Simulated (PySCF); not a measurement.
# trimethylborane (C3H9B): NMR shifts and spin-spin couplings at several levels of theory, part 2 of 2

PySCF 2.14.0. Atoms count from 0.

### Step 9. NMR shieldings: PBE0/aug-cc-pVDZ

Job settings and geometry (Å):

```
{"job": {"kind": "nmr", "xc": "PBE0", "basis": "aug-cc-pVDZ", "pop": true}, "charge": 0, "multiplicity": 1}
C     -0.299524     1.639593    -0.171789
B      0.137190     0.128105    -0.113973
C      1.655776    -0.270751    -0.019498
C     -0.965059    -0.995598    -0.109908
H     -0.739233     1.892662     0.811922
H      0.507491     2.359347    -0.372937
H     -1.116180     1.798286    -0.896497
H      1.905470    -0.220679     1.059801
H      2.339655     0.430499    -0.521824
H      1.877610    -1.301174    -0.337014
H     -1.966865    -0.663512     0.202277
H     -1.055873    -1.325965    -1.163925
H     -0.678180    -1.893947     0.458353
```

Level: GIAO PBE0/aug-cc-pVDZ NMR shielding, non-relativistic, gas phase.

Standard output:

```text
coarse grid: 9928 points
cycle   1  E = -144.3550092947  dE =  4.477e-02  |g| = 4.884e-01  |ddm| = 7.468e+00
cycle   2  E = -144.3417113461  dE =  1.330e-02  |g| = 5.320e-01  |ddm| = 1.950e+00
cycle   3  E = -144.4204382636  dE = -7.873e-02  |g| = 1.813e-02  |ddm| = 9.622e-01
cycle   4  E = -144.4205103490  dE = -7.209e-05  |g| = 1.135e-02  |ddm| = 5.965e-02
cycle   5  E = -144.4205487582  dE = -3.841e-05  |g| = 4.437e-04  |ddm| = 2.507e-02
cycle   6  E = -144.4205488241  dE = -6.588e-08  |g| = 1.061e-04  |ddm| = 1.647e-03
final grid: 93184 points
cycle   7  E = -144.4253022302  dE = -1.820e-05  |g| = 7.670e-03  |ddm| = 1.246e-01
cycle   8  E = -144.4252990818  dE =  3.148e-06  |g| = 8.426e-03  |ddm| = 3.184e-02
cycle   9  E = -144.4253179833  dE = -1.890e-05  |g| = 1.848e-04  |ddm| = 1.560e-02
cycle  10  E = -144.4253179922  dE = -8.825e-09  |g| = 7.855e-05  |ddm| = 5.552e-04
cycle  11  E = -144.4253179940  dE = -1.898e-09  |g| = 5.727e-06  |ddm| = 2.077e-04
cycle  12  E = -144.4253179941  dE = -8.981e-12  |g| = 1.237e-06  |ddm| = 1.680e-05
converged SCF energy = -144.4253179941

GIAO shielding tensors (ppm)
atom      isotropic    diamagn.    paramagn.     s11        s22        s33       span
  0 C      180.813     183.530      -2.717    164.150    182.139    196.150     32.000
  1 B       27.951     194.026    -166.075    -24.275    -20.117    128.246    152.521
  2 C      179.814     182.739      -2.925    164.734    179.281    195.426     30.692
  3 C      180.755     186.230      -5.475    164.758    182.064    195.443     30.685
  4 H       30.725      19.377      11.348     27.264     29.423     35.488      8.224
  5 H       30.384      27.556       2.828     26.907     29.470     34.776      7.869
  6 H       30.279      23.505       6.774     26.709     29.610     34.516      7.808
  7 H       30.820      19.797      11.022     27.554     29.426     35.479      7.924
  8 H       30.277      26.050       4.227     26.677     29.391     34.763      8.086
  9 H       30.261      25.408       4.853     26.784     29.631     34.367      7.583
 10 H       30.363      26.376       3.986     26.894     29.628     34.566      7.672
 11 H       30.927      20.075      10.852     27.431     29.599     35.753      8.322
 12 H       30.317      25.834       4.484     26.812     29.579     34.560      7.748
```

Run time: 25 s. Hardware: 1 thread of Arm Neoverse N1, shared host; peak memory 0.74 GiB.

In short: δ C0 14.7, B1 82.2, H4 0.91 ppm (means over like atoms).

### Step 10. NMR shieldings: PBE0/IGLO-III

Settings changed since step 9:

```diff
@@ -1,2 +1,2 @@
-{"job": {"kind": "nmr", "xc": "PBE0", "basis": "aug-cc-pVDZ", "pop": true}, "charge": 0, "multiplicity": 1}
+{"job": {"kind": "nmr", "xc": "PBE0", "basis": "IGLO-III", "pop": true}, "charge": 0, "multiplicity": 1}
 C     -0.299524     1.639593    -0.171789
```

Level: GIAO PBE0/IGLO-III NMR shielding, non-relativistic, gas phase.

Standard output:

```text
coarse grid: 9928 points
cycle   1  E = -144.4049912063  dE =  1.649e-02  |g| = 5.122e-01  |ddm| = 2.028e+00
cycle   2  E = -144.3895536479  dE =  1.544e-02  |g| = 5.650e-01  |ddm| = 6.272e-01
cycle   3  E = -144.4742278537  dE = -8.467e-02  |g| = 1.834e-02  |ddm| = 3.194e-01
cycle   4  E = -144.4742836418  dE = -5.579e-05  |g| = 1.328e-02  |ddm| = 2.035e-02
cycle   5  E = -144.4743326676  dE = -4.903e-05  |g| = 5.241e-04  |ddm| = 7.821e-03
cycle   6  E = -144.4743327576  dE = -8.996e-08  |g| = 1.257e-04  |ddm| = 8.472e-04
final grid: 93184 points
cycle   7  E = -144.4705910159  dE = -6.960e-05  |g| = 7.589e-03  |ddm| = 4.618e-02
cycle   8  E = -144.4705879388  dE =  3.077e-06  |g| = 8.291e-03  |ddm| = 8.604e-03
cycle   9  E = -144.4706050323  dE = -1.709e-05  |g| = 1.896e-04  |ddm| = 4.057e-03
cycle  10  E = -144.4706050377  dE = -5.434e-09  |g| = 1.421e-04  |ddm| = 2.208e-04
cycle  11  E = -144.4706050435  dE = -5.752e-09  |g| = 9.413e-06  |ddm| = 8.802e-05
cycle  12  E = -144.4706050435  dE = -2.160e-11  |g| = 2.522e-06  |ddm| = 8.518e-06
converged SCF energy = -144.4706050435

GIAO shielding tensors (ppm)
atom      isotropic    diamagn.    paramagn.     s11        s22        s33       span
  0 C      168.359     250.011     -81.652    150.043    169.800    185.235     35.192
  1 B        9.789     189.539    -179.750    -47.066    -42.626    119.059    166.125
  2 C      167.149     250.175     -83.026    150.411    166.633    184.404     33.993
  3 C      168.031     250.689     -82.658    150.204    169.412    184.477     34.272
  4 H       30.799      29.771       1.028     27.319     29.434     35.645      8.326
  5 H       30.429      30.156       0.273     26.802     29.532     34.954      8.153
  6 H       30.355      29.907       0.448     26.700     29.664     34.701      8.001
  7 H       30.890      29.588       1.301     27.592     29.438     35.640      8.048
  8 H       30.312      30.017       0.295     26.598     29.432     34.905      8.307
  9 H       30.315      30.194       0.121     26.697     29.710     34.537      7.839
 10 H       30.415      30.625      -0.211     26.787     29.715     34.743      7.956
 11 H       31.005      29.748       1.257     27.469     29.611     35.935      8.466
 12 H       30.379      30.566      -0.186     26.753     29.640     34.745      7.993
```

It took 35 s on 1 thread of Arm Neoverse N1, shared host; peak memory 0.89 GiB.

This run: δ C0 15.9, B1 90.2, H4 0.83 ppm (means over like atoms).

### Step 11. Shielding tensors: PBE0/pcSseg-0

Settings changed since step 10:

```diff
@@ -1,2 +1,2 @@
-{"job": {"kind": "nmr", "xc": "PBE0", "basis": "IGLO-III", "pop": true}, "charge": 0, "multiplicity": 1}
+{"job": {"kind": "nmr", "xc": "PBE0", "basis": "pcSseg-0", "pop": true}, "charge": 0, "multiplicity": 1}
 C     -0.299524     1.639593    -0.171789
```

Level: GIAO PBE0/pcSseg-0 NMR shielding, non-relativistic, gas phase.

Standard output:

```text
coarse grid: 9928 points
cycle   1  E = -144.0755594616  dE = -3.673e-02  |g| = 4.008e-01  |ddm| = 3.016e+00
cycle   2  E = -144.0730505966  dE =  2.509e-03  |g| = 4.142e-01  |ddm| = 8.681e-01
cycle   3  E = -144.1183486325  dE = -4.530e-02  |g| = 6.573e-03  |ddm| = 4.293e-01
cycle   4  E = -144.1183625675  dE = -1.393e-05  |g| = 1.530e-03  |ddm| = 1.112e-02
cycle   5  E = -144.1183633465  dE = -7.790e-07  |g| = 4.510e-04  |ddm| = 2.943e-03
final grid: 93184 points
cycle   6  E = -144.0986323801  dE = -9.752e-06  |g| = 5.234e-03  |ddm| = 2.074e-02
cycle   7  E = -144.0986316400  dE =  7.401e-07  |g| = 5.562e-03  |ddm| = 1.022e-02
cycle   8  E = -144.0986393858  dE = -7.746e-06  |g| = 8.370e-05  |ddm| = 5.114e-03
cycle   9  E = -144.0986393877  dE = -1.915e-09  |g| = 4.324e-05  |ddm| = 1.933e-04
cycle  10  E = -144.0986393883  dE = -6.291e-10  |g| = 2.389e-06  |ddm| = 6.595e-05
converged SCF energy = -144.0986393883

GIAO shielding tensors (ppm)
atom      isotropic    diamagn.    paramagn.     s11        s22        s33       span
  0 C      173.424     258.299     -84.876    153.804    176.087    190.380     36.577
  1 B       15.157     174.856    -159.700    -45.009    -40.031    130.511    175.520
  2 C      172.044     258.270     -86.226    153.554    173.115    189.464     35.909
  3 C      173.315     258.156     -84.841    153.757    176.461    189.727     35.970
  4 H       31.878      30.802       1.076     28.456     30.148     37.029      8.572
  5 H       31.683      31.385       0.298     28.246     30.827     35.977      7.731
  6 H       31.560      31.071       0.488     27.944     30.766     35.968      8.023
  7 H       31.932      30.597       1.335     28.757     29.954     37.083      8.326
  8 H       31.541      31.146       0.396     27.940     30.660     36.024      8.084
  9 H       31.571      31.381       0.190     28.095     30.942     35.676      7.581
 10 H       31.676      31.615       0.061     28.229     30.965     35.834      7.606
 11 H       32.015      30.680       1.334     28.599     30.133     37.311      8.711
 12 H       31.611      31.479       0.132     28.099     30.835     35.900      7.801
```

Run time: 5.7 s. Hardware: 1 thread of Arm Neoverse N1, shared host; peak memory 0.4 GiB.

In short: δ C0 20.6, B1 89.7, H4 1.11 ppm (means over like atoms).

### Step 12. J couplings: HF/pcJ-1

Settings changed since step 11:

```diff
@@ -1,2 +1,2 @@
-{"job": {"kind": "nmr", "xc": "PBE0", "basis": "pcSseg-0", "pop": true}, "charge": 0, "multiplicity": 1}
+{"job": {"kind": "j", "xc": "HF", "basis": "pcJ-1"}, "charge": 0, "multiplicity": 1}
 C     -0.299524     1.639593    -0.171789
```

Method: HF/pcJ-1 indirect spin-spin coupling, non-relativistic, gas phase.

Standard output:

```text
final grid: 93184 points
cycle   1  E = -143.5054868256  dE =  3.386e-01  |g| = 3.260e-01  |ddm| = 2.460e+00
cycle   2  E = -143.5440521188  dE = -3.857e-02  |g| = 8.185e-02  |ddm| = 3.460e-01
cycle   3  E = -143.5472834582  dE = -3.231e-03  |g| = 1.488e-02  |ddm| = 1.294e-01
cycle   4  E = -143.5473768851  dE = -9.343e-05  |g| = 4.389e-03  |ddm| = 1.836e-02
cycle   5  E = -143.5473856114  dE = -8.726e-06  |g| = 7.245e-04  |ddm| = 7.139e-03
cycle   6  E = -143.5473860361  dE = -4.247e-07  |g| = 1.447e-04  |ddm| = 1.805e-03
cycle   7  E = -143.5473860497  dE = -1.356e-08  |g| = 2.141e-05  |ddm| = 3.562e-04
cycle   8  E = -143.5473860499  dE = -1.939e-10  |g| = 4.613e-06  |ddm| = 3.515e-05
converged SCF energy = -143.5473860499

Indirect spin-spin couplings (Hz)
  i      j    bonds     total        FC       PSO       DSO        SD
  0 C    1 B    1     69.488    70.397    -1.624     0.178     0.537
  0 C    2 C    2      3.952     4.171    -0.206    -0.013         -
  0 C    3 C    2      3.525     3.709    -0.172    -0.012         -
  0 C    4 H    1    135.472   133.217     1.745     0.511         -
  0 C    5 H    1    155.378   153.517     1.371     0.490         -
  0 C    6 H    1    145.222   143.159     1.562     0.501         -
  0 C    7 H    3     -0.782    -0.730     0.072    -0.124         -
  0 C    8 H    3      3.314     3.390    -0.070    -0.006         -
  0 C    9 H    3      7.637     7.691     0.309    -0.363         -
  0 C   10 H    3      3.662     3.685    -0.038     0.014         -
  0 C   11 H    3     -0.455    -0.418     0.138    -0.175         -
  0 C   12 H    3      6.488     6.528     0.310    -0.350         -
  1 B    2 C    1     69.206    70.200    -1.680     0.178     0.509
  1 B    3 C    1     69.492    70.462    -1.664     0.178     0.516
  1 B    4 H    2    -12.022   -12.176     0.111    -0.156     0.199
  1 B    5 H    2    -11.800   -11.428    -0.115    -0.323     0.066
  1 B    6 H    2    -11.481   -11.340    -0.017    -0.247     0.122
  1 B    7 H    2    -12.280   -12.559     0.156    -0.115     0.238
  1 B    8 H    2    -11.447   -11.149    -0.084    -0.299     0.086
  1 B    9 H    2    -11.615   -11.283    -0.103    -0.306     0.076
  1 B   10 H    2    -11.559   -11.214    -0.104    -0.314     0.072
  1 B   11 H    2    -12.253   -12.511     0.148    -0.119     0.230
  1 B   12 H    2    -11.380   -11.100    -0.079    -0.289     0.088
  2 C    3 C    2      3.637     3.825    -0.176    -0.012         -
  2 C    4 H    3      0.666     0.708     0.179    -0.221         -
  2 C    5 H    3      4.320     4.374    -0.064     0.010         -
  2 C    6 H    3      3.935     3.989     0.270    -0.324         -
  2 C    7 H    1    130.933   128.592     1.825     0.516         -
  2 C    8 H    1    152.556   150.640     1.424     0.492         -
  2 C    9 H    1    152.271   150.354     1.422     0.494         -
  2 C   10 H    3      8.333     8.377     0.322    -0.366         -
  2 C   11 H    3     -0.594    -0.540     0.073    -0.127         -
  2 C   12 H    3      2.954     2.999    -0.052     0.007         -
  3 C    4 H    3      0.087     0.144     0.024    -0.081         -
  3 C    5 H    3      9.227     9.270     0.332    -0.376         -
  3 C    6 H    3      1.899     1.946    -0.041    -0.007         -
  3 C    7 H    3     -0.616    -0.570     0.116    -0.162         -
  3 C    8 H    3      7.053     7.096     0.311    -0.354         -
  3 C    9 H    3      3.550     3.587    -0.053     0.015         -
  3 C   10 H    1    153.046   151.144     1.408     0.495         -
  3 C   11 H    1    131.894   129.568     1.810     0.516         -
  3 C   12 H    1    150.475   148.519     1.459     0.498         -
  4 H    5 H    2    -29.904   -29.980     2.744    -2.669         -
  4 H    6 H    2    -37.839   -37.934     2.502    -2.407         -
  4 H    7 H    4      3.134     3.204     0.120    -0.190         -
  4 H    8 H    4      0.935     1.037     0.966    -1.069         -
  4 H    9 H    4     -1.625    -1.513     1.386    -1.498         -
  4 H   10 H    4     -0.204    -0.184    -0.492     0.472         -
  4 H   11 H    4      3.212     3.321     1.244    -1.354         -
  4 H   12 H    4      0.157     0.255     0.858    -0.956         -
  5 H    6 H    2    -24.955   -25.009     2.872    -2.818         -
  5 H    8 H    4     -0.542    -0.580    -1.034     1.072         -
  5 H    9 H    4     -0.296    -0.205     1.251    -1.341         -
  5 H   11 H    4     -0.193    -0.086     1.129    -1.236         -
  5 H   12 H    4      0.649     0.761     1.419    -1.531         -
  6 H    7 H    4      0.468     0.579     1.436    -1.547         -
  6 H    8 H    4     -0.577    -0.481     0.902    -0.998         -
  6 H    9 H    4      3.140     3.254     1.213    -1.327         -
  6 H   11 H    4      0.710     0.757    -0.108     0.060         -
  6 H   12 H    4      0.973     1.069     1.387    -1.483         -
  7 H    8 H    2    -35.055   -35.144     2.594    -2.505         -
  7 H    9 H    2    -34.289   -34.370     2.593    -2.511         -
  7 H   10 H    4      0.564     0.669     1.001    -1.107         -
  7 H   11 H    4      3.429     3.541     1.325    -1.436         -
  8 H    9 H    2    -22.756   -22.812     2.937    -2.882         -
  8 H   10 H    4     -0.162    -0.049     1.439    -1.552         -
  8 H   11 H    4      0.591     0.695     0.880    -0.984         -
  8 H   12 H    4      0.682     0.775     1.360    -1.454         -
  9 H   10 H    4      0.390     0.478     1.364    -1.452         -
  9 H   11 H    4     -0.168    -0.125    -0.197     0.154         -
 10 H   11 H    2    -33.106   -33.191     2.637    -2.552         -
 10 H   12 H    2    -23.173   -23.228     2.917    -2.861         -
 11 H   12 H    2    -35.698   -35.790     2.560    -2.468         -
```

Wall time 22 s (1 thread of Arm Neoverse N1, shared host); peak memory 0.78 GiB.

A choice of the couplings up to four bonds, sorted by the number of bonds, with means over like pairs; isotopes 11B, 13C, 1H:

| pair | bonds | J (Hz) | Fermi contact (Hz) |
| --- | --- | --- | --- |
| C0–H4 | 1 | 145.2 | 143.2 |
| C0–B1 | 1 | 69.4 | 70.4 |
| H4–H5 | 2 | -30.8 | -30.8 |
| B1–H4 | 2 | -11.8 | -11.6 |
| C0–C2 | 2 | 3.7 | 3.9 |
| C0–H7 | 3 | 3.4 | 3.4 |

The spin-dipole term was solved for some atoms only; pairs without it lack that part.

Quadrupole couplings from the field gradients of the same density:

| atom | isotope | eQq/h (MHz) | η |
| --- | --- | --- | --- |
| B1 | 11B | 5.350 | 0.00 |

Joined with the shifts from before (PBE0/6-31G*, unscaled), the couplings predict the line list below for 300 MHz. Couplings to quadrupolar nuclei are left out.

1H NMR δ 0.91 (s, 9H).

### Step 13. Side by side: NMR shifts

Shifts (ppm), means over like atoms, with basis size and wall time:

| run | C0 | H4 | B1 | functions | time |
| --- | --- | --- | --- | --- | --- |
| PBE0/6-31G* | 15.7 | 0.91 | 78.0 | 74 | 8.1 s |
| PBE0/6-311+G(2d,p) | 15.5 | 0.81 | 85.2 | 162 | 21 s |
| PBE0/def2-SVP | 15.1 | 0.84 | 82.4 | 101 | 11 s |
| PBE0/def2-TZVP | 15.5 | 0.82 | 86.2 | 178 | 25 s |
| PBE0/cc-pVDZ | 15.9 | 0.85 | 83.0 | 101 | 12 s |
| PBE0/cc-pVTZ | 15.9 | 0.84 | 85.0 | 246 | 40 s |
| PBE0/aug-cc-pVDZ | 14.7 | 0.91 | 82.2 | 173 | 25 s |
| PBE0/IGLO-III | 15.9 | 0.83 | 90.2 | 230 | 35 s |
| PBE0/pcSseg-0 | 20.6 | 1.11 | 89.7 | 54 | 5.7 s |

### Step 14. Results

This closing draws on all 2 parts.

```
                                                             quantity                    value
                                                          point group                       C1
                                 rotational constants (main isotopes)     7.35, 7.22, 3.90 GHz
13C shifts against TMS (PBE0/6-31G*, means over atoms taken as alike)                 15.7 ppm
 1H shifts against TMS (PBE0/6-31G*, means over atoms taken as alike)                 0.91 ppm
                            11B shifts against BF3·OEt2 (PBE0/6-31G*)                 78.0 ppm
                             largest coupling of the table (HF/pcJ-1)  1J(C,H) C0–H4, 145.2 Hz
                                             range of the shift of B1         78.0 to 90.2 ppm
```

In words: Single values in the summary come from the first run of each kind that ended normally (PBE0/6-31G*; HF/pcJ-1), which need not be the best level. Over 4 steps the energy fell by 0.124 eV; of the close pairs, C3–H12 changed most, 1.063 to 1.101 Å. No frequency check was run at this level, so the end point may be a saddle. At PBE0/6-31G*: The widest tensor belongs to B1: span 149 ppm, with a paramagnetic part of -155 ppm. Of the pairs tabulated at HF/pcJ-1, C0–H4 (mean over like pairs) couples most strongly (145.2 Hz; Fermi contact 143.2 Hz). Across the 9 runs the shift of B1 moves most, between 78.0 (PBE0/6-31G*) and 90.2 ppm (PBE0/IGLO-III).
